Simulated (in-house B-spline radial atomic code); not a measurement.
# Hg: excited configurations

How much energy does it take to promote electrons of Hg to other shells? Each configuration is solved by itself and compared with the reference.

The numbers are computed with in-house B-spline radial atomic code version 1 (scalar-relativistic (spin-free one-electron X2C) B3LYP, spin-polarised, spherical density, exact exchange averaged over the configuration, Fermi nucleus, basis-set limit), except any that are marked as measured or tabulated.

## Step 1: Starting point

```
element       : mercury (Z = 80)
charge        : 0
electrons     : 80
configuration : [Xe] 4f14 5d10 6s2
Hamiltonian   : scalar-relativistic (X2C)
nucleus       : Fermi, rms radius 5.465 fm
```

Outer shells as boxes (Hund's rule):

[Xe] 4f14 5d10 6s2
```
[Xe] core
4f [↑↓][↑↓][↑↓][↑↓][↑↓][↑↓][↑↓]
5d [↑↓][↑↓][↑↓][↑↓][↑↓]
6s [↑↓]
```

Where spins are not typed, each open shell is filled with up spins first.

Settings of the run:

```ini
Z = 80
electrons = 80.0
configuration = [Xe] 4f14 5d10 6s2
hamiltonian = x2c
method = b3lyp
spin_polarised = True
nucleus = fermi
rms_radius = 5.4648
mass_number = 202
atomic_mass = 201.970643604
speed_of_light = 137.035999084
exact_exchange = averaged over the configuration
```

From the earlier run of the reference: total energy -19626.329452 hartree. Levels, eight at most:

```
orbital  occupation  energy (eV)  <r> (bohr)
4f down           7      -100.75      0.4823
  4f up           7      -100.75      0.4823
5p down           3      -70.302       1.040
  5p up           3      -70.302       1.040
5d down           5      -11.342       1.496
  5d up           5      -11.342       1.496
6s down           1       -7.520       2.726
  6s up           1       -7.520       2.726
```

## Step 2: [Xe] 4f13 5d10 6s2 7d1

The settings differ from step 1 so:

```diff
@@ -2,3 +2,3 @@
 electrons = 80.0
-configuration = [Xe] 4f14 5d10 6s2
+configuration = [Xe] 4f13 5d10 6s2 7d1
 hamiltonian = x2c
```

Run with:

```sh
$ python run_scf.py task.json out
```

task.json lists these runs, among others, and the program works through them in turn.

The program writes no log. Results of the run, from its result record (rounded, main fields):

```text
{
  "status": "converged",
  "iterations": 55,
  "energy [hartree]": {"total": -19622.4089831, "kinetic": 22647.9808595, "nuclear": -49471.4074918, "coulomb": 7578.15044415, "exact_exchange": -74.0287844623, "xc": -303.104010464},
  "orbitals [hartree, bohr; first row names the columns]": [
    ["name", "occ", "eps", "<r>"],
    ["1s up", 1.0, -3050.7426, 0.015739],
    ["1s down", 1.0, -3050.7426, 0.015739],
    ["2s up", 1.0, -542.53171, 0.069056],
    ["2s down", 1.0, -542.53015, 0.069055],
    ["2p up", 3.0, -470.21578, 0.062638],
    ["2p down", 3.0, -470.21447, 0.062638],
    ["3s up", 1.0, -130.08357, 0.18008],
    ["3s down", 1.0, -130.0489, 0.18006],
    ["3p up", 3.0, -109.00351, 0.18124],
    ["3p down", 3.0, -108.96686, 0.1812],
    ["3d up", 5.0, -85.770767, 0.16502],
    ["3d down", 5.0, -85.738438, 0.16497],
    ["4s up", 1.0, -29.59031, 0.39834],
    ["4s down", 1.0, -29.529783, 0.3984],
    ["4p up", 3.0, -22.588581, 0.42286],
    ["4p down", 3.0, -22.528326, 0.42297],
    ["4d up", 5.0, -13.994767, 0.44627],
    ["4d down", 5.0, -13.929549, 0.44652],
    ["5s up", 1.0, -5.0606889, 0.8922],
    ["5s down", 1.0, -5.04382, 0.89331],
    ["5p up", 3.0, -3.099841, 1.0185],
    ["5p down", 3.0, -3.0877515, 1.0201],
    ["4f up", 7.0, -4.5834306, 0.47332],
    ["4f down", 6.0, -4.5304212, 0.47415],
    ["5d up", 5.0, -0.83179739, 1.3879],
    ["5d down", 5.0, -0.82601841, 1.3918],
    ["6s up", 1.0, -0.54999876, 2.4419],
    ["6s down", 1.0, -0.54855983, 2.4444],
    ["7d up", 1.0, -0.025388325, 18.002]
  ],
  "sum_r [bohr^k]": {"-1": 642.8984, "1": 62.2875, "2": 418.92},
  "energy_minus_base [hartree]": 3.92046848
}
```

It took 3.2 s on 1 thread, shared host.

energy_minus_base is the energy less that of the reference run.

## Step 3: Run with [Xe] 4f13 5d10 6s2 7p1

The settings differ from step 2 so:

```diff
@@ -2,3 +2,3 @@
 electrons = 80.0
-configuration = [Xe] 4f13 5d10 6s2 7d1
+configuration = [Xe] 4f13 5d10 6s2 7p1
 hamiltonian = x2c
```

From the record:

```text
{
  "status": "converged",
  "iterations": 11,
  "energy [hartree]": {"total": -19622.4420173, "kinetic": 22648.016424, "nuclear": -49474.7017455, "coulomb": 7581.39501462, "exact_exchange": -74.0294168459, "xc": -303.122293501},
  "orbitals [hartree, bohr; first row names the columns]": [
    ["name", "occ", "eps", "<r>"],
    ["1s up", 1.0, -3050.7015, 0.015739],
    ["1s down", 1.0, -3050.7015, 0.015739],
    ["2s up", 1.0, -542.49078, 0.069056],
    ["2s down", 1.0, -542.48921, 0.069055],
    ["2p up", 3.0, -470.17484, 0.062638],
    ["2p down", 3.0, -470.17351, 0.062638],
    ["3s up", 1.0, -130.04267, 0.18008],
    ["3s down", 1.0, -130.00797, 0.18006],
    ["3p up", 3.0, -108.96261, 0.18124],
    ["3p down", 3.0, -108.92593, 0.1812],
    ["3d up", 5.0, -85.729861, 0.16502],
    ["3d down", 5.0, -85.697525, 0.16497],
    ["4s up", 1.0, -29.549424, 0.39834],
    ["4s down", 1.0, -29.488859, 0.3984],
    ["4p up", 3.0, -22.547698, 0.42286],
    ["4p down", 3.0, -22.487404, 0.42297],
    ["4d up", 5.0, -13.953872, 0.44627],
    ["4d down", 5.0, -13.888632, 0.44652],
    ["5s up", 1.0, -5.0198601, 0.89219],
    ["5s down", 1.0, -5.0029301, 0.89331],
    ["5p up", 3.0, -3.0589828, 1.0185],
    ["5p down", 3.0, -3.0468515, 1.0201],
    ["4f up", 7.0, -4.5425436, 0.47332],
    ["4f down", 6.0, -4.4895085, 0.47415],
    ["5d up", 5.0, -0.79118904, 1.3884],
    ["5d down", 5.0, -0.78517038, 1.3921],
    ["6s up", 1.0, -0.51057284, 2.4346],
    ["6s down", 1.0, -0.50849086, 2.4466],
    ["7p up", 1.0, -0.047985747, 10.247]
  ],
  "sum_r [bohr^k]": {"-1": 642.9396, "1": 54.53119, "2": 168.9241},
  "energy_minus_base [hartree]": 3.88743427
}
```

It took 1 s on 1 thread, shared host.

## Step 4: Configuration [Kr] 4d10 4f14 5s2 5p5 5d10 6s2 7f1

The settings differ from step 3 so:

```diff
@@ -2,3 +2,3 @@
 electrons = 80.0
-configuration = [Xe] 4f13 5d10 6s2 7p1
+configuration = [Kr] 4d10 4f14 5s2 5p5 5d10 6s2 7f1
 hamiltonian = x2c
```

From the record:

```text
{
  "status": "converged",
  "iterations": 14,
  "energy [hartree]": {"total": -19623.6002367, "kinetic": 22647.4917816, "nuclear": -49493.2132086, "coulomb": 7599.90742298, "exact_exchange": -74.2082415333, "xc": -303.577991148},
  "orbitals [hartree, bohr; first row names the columns]": [
    ["name", "occ", "eps", "<r>"],
    ["1s up", 1.0, -3050.4566, 0.015739],
    ["1s down", 1.0, -3050.4499, 0.015739],
    ["2s up", 1.0, -542.16495, 0.069051],
    ["2s down", 1.0, -542.1609, 0.069051],
    ["2p up", 3.0, -469.85888, 0.062633],
    ["2p down", 3.0, -469.85242, 0.062633],
    ["3s up", 1.0, -129.61587, 0.18006],
    ["3s down", 1.0, -129.61095, 0.18006],
    ["3p up", 3.0, -108.53738, 0.18121],
    ["3p down", 3.0, -108.53117, 0.18122],
    ["3d up", 5.0, -85.312488, 0.16498],
    ["3d down", 5.0, -85.307713, 0.16498],
    ["4s up", 1.0, -29.205548, 0.39926],
    ["4s down", 1.0, -29.194856, 0.39927],
    ["4p up", 3.0, -22.226897, 0.42427],
    ["4p down", 3.0, -22.21523, 0.42433],
    ["4d up", 5.0, -13.654525, 0.44889],
    ["4d down", 5.0, -13.644278, 0.4487],
    ["4f up", 7.0, -4.2541313, 0.48173],
    ["4f down", 7.0, -4.2423608, 0.48103],
    ["5s up", 1.0, -5.0237579, 0.9005],
    ["5s down", 1.0, -4.9525148, 0.90052],
    ["5p up", 3.0, -3.0964174, 1.0292],
    ["5p down", 2.0, -3.0484565, 1.0313],
    ["5d up", 5.0, -0.86638412, 1.4039],
    ["5d down", 5.0, -0.83087428, 1.4222],
    ["6s up", 1.0, -0.59137197, 2.439],
    ["6s down", 1.0, -0.58813998, 2.4502],
    ["7f up", 1.0, -0.013428452, 42.553]
  ],
  "sum_r [bohr^k]": {"-1": 643.1702, "1": 86.73754, "2": 2067.582},
  "energy_minus_base [hartree]": 2.72921486
}
```

It took 2.8 s on 1 thread, shared host.

## Step 5: [Xe] 4f14 5d9 6s2 6f1

The settings differ from step 4 so:

```diff
@@ -2,3 +2,3 @@
 electrons = 80.0
-configuration = [Kr] 4d10 4f14 5s2 5p5 5d10 6s2 7f1
+configuration = [Xe] 4f14 5d9 6s2 6f1
 hamiltonian = x2c
```

From the record:

```text
{
  "status": "converged",
  "iterations": 12,
  "energy [hartree]": {"total": -19625.7924927, "kinetic": 22650.3070208, "nuclear": -49506.4293176, "coulomb": 7608.3572711, "exact_exchange": -74.3134367726, "xc": -303.714030196},
  "orbitals [hartree, bohr; first row names the columns]": [
    ["name", "occ", "eps", "<r>"],
    ["1s up", 1.0, -3050.2946, 0.015739],
    ["1s down", 1.0, -3050.2946, 0.015739],
    ["2s up", 1.0, -542.03628, 0.069052],
    ["2s down", 1.0, -542.03252, 0.069052],
    ["2p up", 3.0, -469.72681, 0.062634],
    ["2p down", 3.0, -469.72347, 0.062634],
    ["3s up", 1.0, -129.49288, 0.18007],
    ["3s down", 1.0, -129.49144, 0.18006],
    ["3p up", 3.0, -108.41391, 0.18122],
    ["3p down", 3.0, -108.41229, 0.18121],
    ["3d up", 5.0, -85.190604, 0.16498],
    ["3d down", 5.0, -85.187595, 0.16498],
    ["4s up", 1.0, -29.083479, 0.39927],
    ["4s down", 1.0, -29.079406, 0.39928],
    ["4p up", 3.0, -22.104936, 0.4243],
    ["4p down", 3.0, -22.100996, 0.4243],
    ["4d up", 5.0, -13.533405, 0.44896],
    ["4d down", 5.0, -13.528342, 0.449],
    ["5s up", 1.0, -4.9282942, 0.9037],
    ["5s down", 1.0, -4.9018787, 0.90257],
    ["5p up", 3.0, -3.0151798, 1.0354],
    ["5p down", 3.0, -2.981167, 1.0344],
    ["4f up", 7.0, -4.1352315, 0.48231],
    ["4f down", 7.0, -4.1300627, 0.48191],
    ["5d up", 5.0, -0.81631236, 1.4284],
    ["5d down", 4.0, -0.79033731, 1.4356],
    ["6s up", 1.0, -0.57573671, 2.4535],
    ["6s down", 1.0, -0.56450327, 2.4759],
    ["6f up", 1.0, -0.016692469, 28.591]
  ],
  "sum_r [bohr^k]": {"-1": 643.3347, "1": 72.64685, "2": 959.8173},
  "energy_minus_base [hartree]": 0.536958899
}
```

Run time: 1.8 s. Hardware: 1 thread, shared host.

## Step 6: [Xe] 4f14 5d9 5f1 6s2

The settings differ from step 5 so:

```diff
@@ -2,3 +2,3 @@
 electrons = 80.0
-configuration = [Xe] 4f14 5d9 6s2 6f1
+configuration = [Xe] 4f14 5d9 5f1 6s2
 hamiltonian = x2c
```

From the record:

```text
{
  "status": "converged",
  "iterations": 12,
  "energy [hartree]": {"total": -19625.8024459, "kinetic": 22650.3172908, "nuclear": -49508.1368681, "coulomb": 7610.05204093, "exact_exchange": -74.3134455952, "xc": -303.721464},
  "orbitals [hartree, bohr; first row names the columns]": [
    ["name", "occ", "eps", "<r>"],
    ["1s up", 1.0, -3050.2732, 0.015739],
    ["1s down", 1.0, -3050.2732, 0.015739],
    ["2s up", 1.0, -542.01493, 0.069052],
    ["2s down", 1.0, -542.01118, 0.069052],
    ["2p up", 3.0, -469.70547, 0.062634],
    ["2p down", 3.0, -469.70213, 0.062634],
    ["3s up", 1.0, -129.47154, 0.18007],
    ["3s down", 1.0, -129.47009, 0.18006],
    ["3p up", 3.0, -108.39257, 0.18122],
    ["3p down", 3.0, -108.39095, 0.18121],
    ["3d up", 5.0, -85.169262, 0.16498],
    ["3d down", 5.0, -85.166254, 0.16498],
    ["4s up", 1.0, -29.062138, 0.39927],
    ["4s down", 1.0, -29.058065, 0.39928],
    ["4p up", 3.0, -22.083595, 0.4243],
    ["4p down", 3.0, -22.079655, 0.4243],
    ["4d up", 5.0, -13.512064, 0.44896],
    ["4d down", 5.0, -13.507001, 0.449],
    ["5s up", 1.0, -4.9069552, 0.9037],
    ["5s down", 1.0, -4.8805393, 0.90257],
    ["5p up", 3.0, -2.9938412, 1.0354],
    ["5p down", 3.0, -2.9598281, 1.0344],
    ["4f up", 7.0, -4.1138907, 0.48231],
    ["4f down", 7.0, -4.1087218, 0.48191],
    ["5d up", 5.0, -0.79497596, 1.4284],
    ["5d down", 4.0, -0.7690013, 1.4356],
    ["5f up", 1.0, -0.020144996, 16.967],
    ["6s up", 1.0, -0.55439069, 2.4532],
    ["6s down", 1.0, -0.54316401, 2.4757]
  ],
  "sum_r [bohr^k]": {"-1": 643.356, "1": 61.0226, "2": 364.781},
  "energy_minus_base [hartree]": 0.52700565
}
```

Run time: 1.8 s. Hardware: 1 thread, shared host.

## Step 7: Configuration [Kr] 4d10 4f14 5s2 5p5 5d10 6s2 7d1

The settings differ from step 6 so:

```diff
@@ -2,3 +2,3 @@
 electrons = 80.0
-configuration = [Xe] 4f14 5d9 5f1 6s2
+configuration = [Kr] 4d10 4f14 5s2 5p5 5d10 6s2 7d1
 hamiltonian = x2c
```

From the record:

```text
{
  "status": "converged",
  "warnings": ["restarted with heavier damping"],
  "iterations": 64,
  "energy [hartree]": {"total": -19623.6211625, "kinetic": 22647.5107262, "nuclear": -49496.4689795, "coulomb": 7603.13928536, "exact_exchange": -74.2082520347, "xc": -303.593942521},
  "orbitals [hartree, bohr; first row names the columns]": [
    ["name", "occ", "eps", "<r>"],
    ["1s up", 1.0, -3050.4158, 0.015739],
    ["1s down", 1.0, -3050.4091, 0.015739],
    ["2s up", 1.0, -542.12416, 0.069051],
    ["2s down", 1.0, -542.12009, 0.069051],
    ["2p up", 3.0, -469.81809, 0.062633],
    ["2p down", 3.0, -469.81161, 0.062633],
    ["3s up", 1.0, -129.57508, 0.18006],
    ["3s down", 1.0, -129.57016, 0.18006],
    ["3p up", 3.0, -108.49659, 0.18121],
    ["3p down", 3.0, -108.49038, 0.18122],
    ["3d up", 5.0, -85.271706, 0.16498],
    ["3d down", 5.0, -85.266918, 0.16498],
    ["4s up", 1.0, -29.164778, 0.39926],
    ["4s down", 1.0, -29.15407, 0.39927],
    ["4p up", 3.0, -22.186132, 0.42427],
    ["4p down", 3.0, -22.174448, 0.42433],
    ["4d up", 5.0, -13.613764, 0.44889],
    ["4d down", 5.0, -13.603496, 0.4487],
    ["4f up", 7.0, -4.213371, 0.48174],
    ["4f down", 7.0, -4.2015795, 0.48103],
    ["5s up", 1.0, -4.9830514, 0.90051],
    ["5s down", 1.0, -4.911719, 0.90053],
    ["5p up", 3.0, -3.0557397, 1.0292],
    ["5p down", 2.0, -3.0076776, 1.0313],
    ["5d up", 5.0, -0.82575765, 1.4042],
    ["5d down", 5.0, -0.7901457, 1.4224],
    ["6s up", 1.0, -0.55154144, 2.4456],
    ["6s down", 1.0, -0.54794683, 2.4554],
    ["7d up", 1.0, -0.025396669, 18.012]
  ],
  "sum_r [bohr^k]": {"-1": 643.2109, "1": 62.21141, "2": 419.4176},
  "energy_minus_base [hartree]": 2.70828907
}
```

Wall time 10 s (1 thread, shared host).

Radial density 4πr²n(r) and radial functions P(r) = rR(r):

```
r (bohr)      4πr²n  5p down    7d up
 0.00271      55.94   0.0162   0.0000
 0.00459      87.49   0.0358   0.0000
 0.00780      113.0   0.0771   0.0002
  0.0132      110.6   0.1533   0.0006
  0.0225      98.06   0.2613   0.0022
  0.0382      135.3   0.3083   0.0066
  0.0648      138.5   0.0814   0.0154
   0.110      124.8  -0.3741   0.0208
   0.187      113.6  -0.1616   0.0008
   0.317      86.30   0.6199  -0.0301
   0.538      54.56  -0.1815  -0.0006
   0.914      21.76  -1.1633   0.0545
    1.55      8.741  -0.5564   0.0271
    2.63      1.686  -0.0618  -0.0722
    4.47     0.1257  -0.0012  -0.1710
    7.59    0.01818   0.0000  -0.1335
    12.9    0.01415   0.0000   0.1189
    21.9    0.06172   0.0000   0.2484
    37.1  0.0006203   0.0000   0.0249
    63.0  1.751e-08   0.0000   0.0001
```

On the record's full grid the radial density has clear maxima near r = 0.010, 0.050, 0.14, 0.41, 17 bohr.

## Step 8: Energies above the reference

| net move | configuration | 2|M_S|+1 | energy above the reference (eV) | largest <r> (bohr) |
| --- | --- | --- | --- | --- |
| 5d → 5f | [Xe] 4f14 5d9 5f1 6s2 | 3 | 14.341 | 17.0 |
| 5d → 6f | [Xe] 4f14 5d9 6s2 6f1 | 3 | 14.611 | 28.6 |
| 5p → 7d | [Kr] 4d10 4f14 5s2 5p5 5d10 6s2 7d1 | 3 | 73.696 | 18.0 |
| 5p → 7f | [Kr] 4d10 4f14 5s2 5p5 5d10 6s2 7f1 | 3 | 74.266 | 42.6 |
| 4f → 7p | [Xe] 4f13 5d10 6s2 7p1 | 3 | 105.78 | 10.2 |
| 4f → 7d | [Xe] 4f13 5d10 6s2 7d1 | 3 | 106.68 | 18.0 |

What this shows: The energies run from 14.341 eV (5d → 5f) to 106.68 eV (4f → 7d). 6 of them lie more than 60 % above minus the reference's highest level (7.520 eV), in the range where a state can decay by emitting an electron. The reference has 2|M_S|+1 = 1; 6 of the configurations differ from it in spin. These are spherical averages at the typed spins, not spectroscopic levels.
